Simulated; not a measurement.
**Ge2Sb2O: properties of a relaxed candidate**

The task, for Ge2Sb2O: compute bands, density of states and charges.

Method: DFT PBE, scalar-relativistic, plane waves, PAW.

1 further run of the same task is left out (set aside as unsound or not needed).

## Step 1: The starting structure

It takes space group P4/mmm (No. 123, tetragonal). Conventional cell: a = 3.402 Å, b = 3.402 Å, c = 9.019 Å, α = 90.00°, β = 90.00°, γ = 90.00°. Ge (site symmetry 4mm) has 1 O at 2.52 Å as nearest neighbours. Sb (site symmetry 4/mmm) is surrounded by 8 Ge at 3.12 Å and 4 Sb at 3.40 Å. Sb (site symmetry 4/mmm) has 4 O at 2.41 Å as nearest neighbours. O (site symmetry 4/mmm) is surrounded by 4 Sb at 2.41 Å and 2 Ge at 2.52 Å.

Coordinates:

```cif
data_structure
_symmetry_space_group_name_H-M 'P4/mmm'
_symmetry_Int_Tables_number 123
_cell_length_a 3.4019
_cell_length_b 3.4019
_cell_length_c 9.0188
_cell_angle_alpha 90.000
_cell_angle_beta 90.000
_cell_angle_gamma 90.000
_cell_volume 104.38
loop_
_atom_site_label
_atom_site_type_symbol
_atom_site_symmetry_multiplicity
_atom_site_Wyckoff_symbol
_atom_site_fract_x
_atom_site_fract_y
_atom_site_fract_z
_atom_site_occupancy
Ge1 Ge 2 h 0.50000 0.50000 0.22042 1
Sb1 Sb 1 a 0.00000 0.00000 0.00000 1
Sb2 Sb 1 b 0.00000 0.00000 0.50000 1
O1 O 1 d 0.50000 0.50000 0.50000 1
```

The cell was relaxed beforehand at this level, from a generated guess; it is a trial structure. At a tolerance of 0.05 Å it has space group P4/mmm (No. 123); it has 20.88 Å³/atom, an uncorrected energy of +0.11 eV/atom over the elements.

## Step 2: Electronic structure at the relaxed geometry

input.yaml

```yaml
crystal:
  lattice:
    - [3.4019451364, 0.0, 0.0]
    - [0.0, 3.4019451364, 0.0]
    - [0.0, 0.0, 9.0188371432]
  atoms:
    - { symbol: Ge, position: [0.5, 0.5, 0.220415187] }
    - { symbol: Ge, position: [0.5, 0.5, 0.779584813] }
    - { symbol: Sb, position: [0.0, 0.0, 0.0] }
    - { symbol: Sb, position: [0.0, 0.0, 0.5] }
    - { symbol: O, position: [0.5, 0.5, 0.5] }
basis:
  ecutwfc: 420
kpoints:
  mp_grid: { grid: [12, 12, 4] }
  band_path:
    path:
      - [[0.0, 0.0, 0.0], [0.0, 0.5, 0.0], [0.5, 0.5, 0.0], [0.0, 0.0, 0.0], [0.0, 0.0, 0.5], [0.0, 0.5, 0.5], [0.5, 0.5, 0.5], [0.0, 0.0, 0.5]]
      - [[0.0, 0.5, 0.0], [0.0, 0.5, 0.5]]
      - [[0.5, 0.5, 0.0], [0.5, 0.5, 0.5]]
    npoints: 14
hamiltonian:
  xc: pbe
scf:
  occupations: { method: gaussian, width: 0.1 }
  n_extra_bands: 12
output:
  forces: true
  stress: true
  eigenvalues: true
  populations: true
  dos: { projected: true, de: 0.02, nscf_kmesh: { grid: [15, 15, 5] } }
  bader: true
  write_density: true
  write_potential: true
  elf: true
  volumetric_format: npy
```

Command:

```console
> dft run input.yaml --threads 1 --pin off --max-ram 2560MiB --backend cpu --events-out ev --progress --plain --runs-dir out
```

What it wrote:

```text
Warning: RAYON_NUM_THREADS=1 ignored (pool sized by the plan → 1); use --threads N
scf.n_extra_bands = 12 over 32 filled bands (N_el = 64.0): the run solves 44 bands
Engine: dft, x86_64-unknown-linux-gnu
Pseudopotentials: kind: paw
Pseudopotential: Ge, paw, valence charge 14, recommended cutoff 420 eV (normal), Ge.paw
Pseudopotential: Sb, paw, valence charge 15, recommended cutoff 420 eV (normal), Sb.paw
Pseudopotential: O, paw, valence charge 6, recommended cutoff 420 eV (normal), O.paw
Functional definition: PBE
  parameter kappa = 0.804
  parameter beta = 0.06672455060314922
  exchange = pbe_x(kappa = kappa, mu = beta*pi^2/3)
  correlation = pbe_c(beta = beta)
Crystal: 5 atoms, lattice volume = 104.377 Å³
Basis set: ecut = 420 eV, 2043 PW (Γ), exchange–correlation on 48×48×128 points (8 copies of the dense FFT grid, shifted against one another)
Bands: 44, of which v1, the nominal top of the filled ones, is band 32 counted from 1 (31 counted from 0)
Symmetry: 16 space group operations
Space group: P4/mmm (ITA 123), of the structure as read, at distance tolerance 4.7e-5 Å
k-points: 84 of 576
Non-local potential: Ge, projectors of the file, l = 0: 2, l = 1: 2, l = 2: 3, l = 3: 1
Non-local potential: Sb, projectors of the file, l = 0: 2, l = 1: 2, l = 2: 2, l = 3: 2
Non-local potential: O, projectors of the file, l = 0: 2, l = 1: 2, l = 2: 1
PAW form: soft (Blöchl's): semilocal exchange-correlation on the pseudo side does not see the compensation charge
PAW one-centre angular grid: Ge, 590 points (default); XC on 64 Gauss nodes
PAW one-centre angular grid: Sb, 590 points (default); XC on 64 Gauss nodes
PAW one-centre angular grid: O, 110 points (default); XC on 64 Gauss nodes
Initial density: superposition of atomic densities (neutral atoms: chi_scale 0, normalization atom), corrected by the library's trained network
Initial wavefunctions: pseudopotential atomic-orbital guess
Functional: x = pbe(κ = 0.804, μ = 0.2195149727645171), c = pbe(β = 0.06672455060314922)
SCF iter   1: F=—  HF=-22123.386288 eV  |F-HF|=—  |Δ(HF+E_count)|=         —  Δρ=6.67e-3  dr2=3.37e-1  ethr=1.77e-3  ⟨swp⟩=8.0  Hψ=16429  notcnv=0  defer=102
preconditioner: auto → Kerker (q_TF=auto, 2.515 Å⁻¹)  [metal: Δε(μ)=0.012 eV  Ē_g=9.799 eV  σ=0.100 eV  W_gap=0.07  n_scr=26 (ndim 8)  ℏωp=17.0 eV  f_vac=0.000  D(μ)=1.46/eV (n_scr^D=4)]
SCF iter   2: F=—  HF=-22123.367977 eV  |F-HF|=—  |Δ(HF+E_count)|=   1.83e-2  Δρ=3.79e-3  dr2=1.65e-1  ethr=5.27e-4  ⟨swp⟩=1.0  Hψ=4368  notcnv=0  defer=125
SCF iter   3: F=—  HF=-22123.352006 eV  |F-HF|=—  |Δ(HF+E_count)|=   1.60e-2  Δρ=1.38e-3  dr2=7.01e-3  ethr=2.58e-4  ⟨swp⟩=1.7  Hψ=3477  notcnv=0  defer=125
SCF iter   4: F=—  HF=-22123.350731 eV  |F-HF|=—  |Δ(HF+E_count)|=   1.27e-3  Δρ=5.87e-4  dr2=7.06e-4  ethr=1.09e-5  ⟨swp⟩=2.0  Hψ=4829  notcnv=0  defer=144
SCF iter   5: F=—  HF=-22123.350565 eV  |F-HF|=—  |Δ(HF+E_count)|=   1.66e-4  Δρ=2.31e-4  dr2=7.05e-5  ethr=1.10e-6  ⟨swp⟩=2.0  Hψ=4820  notcnv=0  defer=144
SCF iter   6: F=—  HF=-22123.350542 eV  |F-HF|=—  |Δ(HF+E_count)|=   2.33e-5  Δρ=1.05e-4  dr2=1.97e-5  ethr=1.10e-7  ⟨swp⟩=2.0  Hψ=4625  notcnv=0  defer=188
SCF iter   7: F=—  HF=-22123.350539 eV  |F-HF|=—  |Δ(HF+E_count)|=   2.54e-6  Δρ=2.09e-5  dr2=8.72e-7  ethr=3.07e-8  ⟨swp⟩=3.0  Hψ=6123  notcnv=0  defer=188
SCF iter   8: F=-22123.350539 eV  HF=-22123.350539 eV  |F-HF|=2.00e-8  |Δ(HF+E_count)|=   2.25e-7  Δρ=5.69e-6  dr2=5.69e-8  ethr=1.56e-10  ⟨swp⟩=12.3  Hψ=26583  notcnv=0
SCF 1 converged in 8 iterations: F = -22123.350539 eV  dr2 = 5.69e-8
NSCF: frozen V_eff on 129 k-points
NSCF: frozen V_eff on 108 k-points
SCF converged after 8 iterations
Free energy (F): -22123.350539 eV
Harris-Foulkes:  -22123.350539 eV  (|F-HF|=2.00e-8)
Internal energy: -22123.341481 eV  (E = F + TS)
E sigma→0 (E₀):  -22123.346010 eV
Entropy (-TS):   -0.009058 eV (-1.812 meV/atom)
Fermi energy:    10.457425 eV
--- Per-component energies (eV) ---
  E_band       = -568.695020
  E_kinetic    = 803.992734
  E_local      = -7702.032161  (includes V_loc(G=0)·N_el)
  E_nonlocal   = 1597.920128
  E_hartree    = 3385.497906
  E_xc         = -500.570806
  E_vxc        = -413.674138  (∫ρ·V_xc dr)
  E_paw        = -13334.842316  (= ΣΔE_a)
  E_vpaw       = -1625.897933  (= ΣTr[D̂ρ^β])
  E_aug_tail   = 0.002928  (compensation charges beyond the density's cutoff)
  E_ewald      = -6373.309894
  E_smearing   = -0.009058  (= −TS)
  E_closure    = -0.000000  (closes the sum)
  Σ components = -22123.350539   (vs F -22123.350539, Δ=0.00e0)
--- Forces (eV/Å), atoms counted from 1 ---
  atom   1  Ge    -0.00000000     0.00000000     0.00114677
  atom   2  Ge    -0.00000000     0.00000000    -0.00114677
  atom   3  Sb    -0.00000000    -0.00000000     0.00000000
  atom   4  Sb     0.00000000     0.00000000     0.00000000
  atom   5  O     -0.00000000    -0.00000000     0.00000000
  max |Σ_I F_I| component: 3.47e-18 eV/Å
--- Stress (GPa, compression-positive) ---
       -0.003773       0.000000       0.000000
        0.000000      -0.003773       0.000000
        0.000000       0.000000      -0.049341
  P = ⅓ Tr σ = -0.0190 GPa (-0.190 kbar)
--- Band table (eV; the first three rows and the last of 84) ---
  k-point 0: bands = ["-19.3840", "-19.2924", "-19.1504", "-19.1504", "-19.1292", "-18.7753", "-18.7139", "-18.7097", "-18.6987", "-18.6987", "-14.4809", "-14.4758", "-14.4621", "-14.4621", "-14.4606", "-14.4606", "-14.4533", "-14.4532", "-14.4269", "-14.4267", "-8.9074", "-1.8374", "0.3972", "1.6878", "4.3453", "4.9198", "5.4306", "5.4306", "9.9329", "10.9703", "10.9703", "11.6671", "12.1066", "13.1550", "13.1550", "15.1074", "15.1074", "15.1620", "15.9325", "16.2355", "16.4223", "16.9453", "16.9453", "17.2731"]
  k-point 1: bands = ["-19.3840", "-19.2924", "-19.1503", "-19.1503", "-19.1292", "-18.7753", "-18.7139", "-18.7097", "-18.6987", "-18.6987", "-14.4802", "-14.4766", "-14.4621", "-14.4621", "-14.4606", "-14.4606", "-14.4533", "-14.4533", "-14.4268", "-14.4267", "-8.9073", "-1.8603", "0.4730", "1.8481", "3.3674", "5.4310", "5.4310", "5.9908", "9.6716", "10.8224", "10.9537", "10.9537", "13.0831", "13.1792", "13.1792", "15.2552", "15.2755", "15.2755", "15.3231", "16.0403", "16.6082", "16.6082", "16.6553", "17.8304"]
  k-point 2: bands = ["-19.3840", "-19.2924", "-19.1504", "-19.1504", "-19.1292", "-18.7753", "-18.7139", "-18.7097", "-18.6987", "-18.6987", "-14.4785", "-14.4783", "-14.4620", "-14.4620", "-14.4607", "-14.4607", "-14.4533", "-14.4533", "-14.4268", "-14.4267", "-8.9072", "-1.8822", "0.5452", "2.3066", "2.5182", "5.4313", "5.4313", "6.7766", "9.1493", "10.5336", "10.9375", "10.9375", "13.2023", "13.2023", "13.9334", "14.5293", "15.4529", "15.5743", "15.5743", "15.6737", "16.1619", "16.1619", "17.0542", "18.4843"]
  k-point 83: bands = ["-19.3695", "-19.2879", "-19.1668", "-19.1668", "-19.0779", "-18.7492", "-18.7170", "-18.7170", "-18.6788", "-18.6776", "-14.4701", "-14.4701", "-14.4680", "-14.4680", "-14.4645", "-14.4638", "-14.4441", "-14.4439", "-14.4136", "-14.4136", "-8.0325", "2.7207", "2.9480", "3.1739", "3.1739", "3.2775", "4.2277", "6.0210", "6.0210", "6.5171", "8.9012", "8.9012", "9.9029", "10.2850", "11.0414", "11.0414", "11.8012", "12.6341", "14.0779", "14.0779", "18.2074", "18.2248", "18.2248", "18.5231"]
--- Löwdin populations: 5 sites ---
  site symbol       q [e]
     0     Ge     14.0434
     1     Ge     14.0434
     2     Sb     14.7108
     3     Sb     14.2395
     4      O      6.7443
  spilling = 0.003414 (of n_electrons = 64.000000)
--- Bader charges: 5 sites ---
  site symbol  charge [e]  shift [e]
     0     Ge      0.1810     0.0000
     1     Ge      0.1810     0.0000
     2     Sb     -0.0637     0.0000
     3     Sb      0.9210     0.0009
     4      O     -1.2193     0.0009
  estimated error of the sums over rays = 4.0e-4 e
```

It took 62 s on 1 thread of Intel Xeon 6975P-C (Granite Rapids), shared host; peak memory 0.71 GiB.

Per atom:

| atom | Löwdin electrons | Bader charge (e) | Bader volume (Å³) |
| --- | --- | --- | --- |
| Ge1 | 14.04 | +0.18 | 21.8 |
| Ge2 | 14.04 | +0.18 | 21.8 |
| Sb3 | 14.71 | -0.06 | 26.1 |
| Sb4 | 14.24 | +0.92 | 22.8 |
| O5 | 6.74 | -1.22 | 11.9 |

The Löwdin counts miss 0.22 of the 64 electrons, which the atomic orbitals do not span, so they are no charges.

bands.tsv at the labelled points (eV, zero at the Fermi level; the bands nearest the Fermi level):

```tsv
point	band 29	band 30	band 31	band 32	band 33	band 34	band 35	band 36
Γ	-0.52	0.51	0.51	1.21	1.65	2.70	2.70	4.65
X	-3.66	-1.67	-0.86	-0.47	-0.32	2.20	2.85	3.25
M	-4.35	-3.49	-1.88	-1.88	-1.25	0.09	0.91	0.96
Γ	-0.52	0.51	0.51	1.21	1.65	2.70	2.70	4.65
Z	-1.31	0.08	0.48	0.48	2.75	2.75	3.48	4.07
R	-3.09	-1.68	-1.32	-1.25	1.89	2.15	2.91	3.17
A	-4.44	-3.94	-1.56	-1.56	-0.55	-0.17	0.58	0.58
Z	-1.31	0.08	0.48	0.48	2.75	2.75	3.48	4.07
X	-3.66	-1.67	-0.86	-0.47	-0.32	2.20	2.85	3.25
R	-3.09	-1.68	-1.32	-1.25	1.89	2.15	2.91	3.17
M	-4.35	-3.49	-1.88	-1.88	-1.25	0.09	0.91	0.96
A	-4.44	-3.94	-1.56	-1.56	-0.55	-0.17	0.58	0.58
```

States per cell in windows of 1 eV, from dos.tsv and pdos.tsv (zero at the Fermi level):

```csv
from,to,total,Ge 4s,Ge 4p,Sb 5s,Sb 5p,O 2p
-8,-7,2.16,1.16,0.14,0.36,0.24,0.24
-7,-6,1.05,0.35,0.03,0.14,0.19,0.32
-6,-5,1.21,0.02,0.10,0.05,0.30,0.72
-5,-4,2.80,0.13,0.57,0.13,0.60,1.32
-4,-3,2.10,0.15,0.58,0.14,0.62,0.57
-3,-2,2.61,0.21,0.70,0.23,0.76,0.66
-2,-1,2.05,0.18,0.70,0.13,0.75,0.25
-1,0,2.48,0.11,0.88,0.09,1.06,0.26
0,1,2.49,0.09,1.09,0.09,0.96,0.14
1,2,2.71,0.06,1.27,0.07,1.02,0.15
2,3,3.39,0.04,1.76,0.08,1.13,0.20
3,4,3.27,0.02,1.27,0.05,1.41,0.34
4,5,3.09,0.03,1.32,0.02,1.32,0.18
5,6,1.22,0.01,0.49,0.00,0.44,0.02
```

Below -8 eV lie 48 or so more states.

Density in a lattice plane of the grid's cell (edges 3.40 and 9.02 Å, at 0.500 of the third edge), which holds Ge and O.

Ten even steps from ' ' (0.06 e/Å³) to '@' (36.49 e/Å³):
```
                    
                    
                    
        --@@--      
        ::##::      
                    
                    
                    
          ..        
        ..::..      
          ..        
                    
                    
                    
        ::##::      
        --@@--      
                    
                    
                    
                    
```
Columns run along the first of these edges and rows up along the second, over one cell in 10 and 20 even steps from the bottom left corner. Atoms in the plane (fractional): Ge at (0.50, 0.22), Ge at (0.50, 0.78), O at (0.50, 0.50).

ELF in the same plane.

Values, 12 rows by 6 columns:
```
0.22 0.24 0.31 0.34 0.31 0.24
0.20 0.43 0.38 0.14 0.38 0.43
0.22 0.48 0.30 0.04 0.30 0.48
0.12 0.21 0.31 0.31 0.31 0.21
0.08 0.11 0.53 0.78 0.53 0.11
0.10 0.26 0.80 0.28 0.80 0.26
0.08 0.11 0.53 0.78 0.53 0.11
0.12 0.21 0.31 0.31 0.31 0.21
0.22 0.48 0.30 0.04 0.30 0.48
0.20 0.43 0.38 0.14 0.38 0.43
0.22 0.24 0.31 0.34 0.31 0.24
0.25 0.23 0.16 0.12 0.16 0.23
```
Columns run along the first of these edges and rows up along the second, over one cell in 6 and 12 even steps from the bottom left corner. Atoms in the plane (fractional): Ge at (0.50, 0.22), Ge at (0.50, 0.78), O at (0.50, 0.50).

Both are smooth fields of the valence electrons: close to the nuclei they are not physical.

The highest ELF values outside the cores: 0.84 in the shell around O, 0.6 Å from O; 0.71 beside Sb, off the lines to its neighbours, 1.4 Å from Sb; 0.48 beside Ge, off the lines to its neighbours, 1.2 Å from Ge.

[end of part 1 of 2]
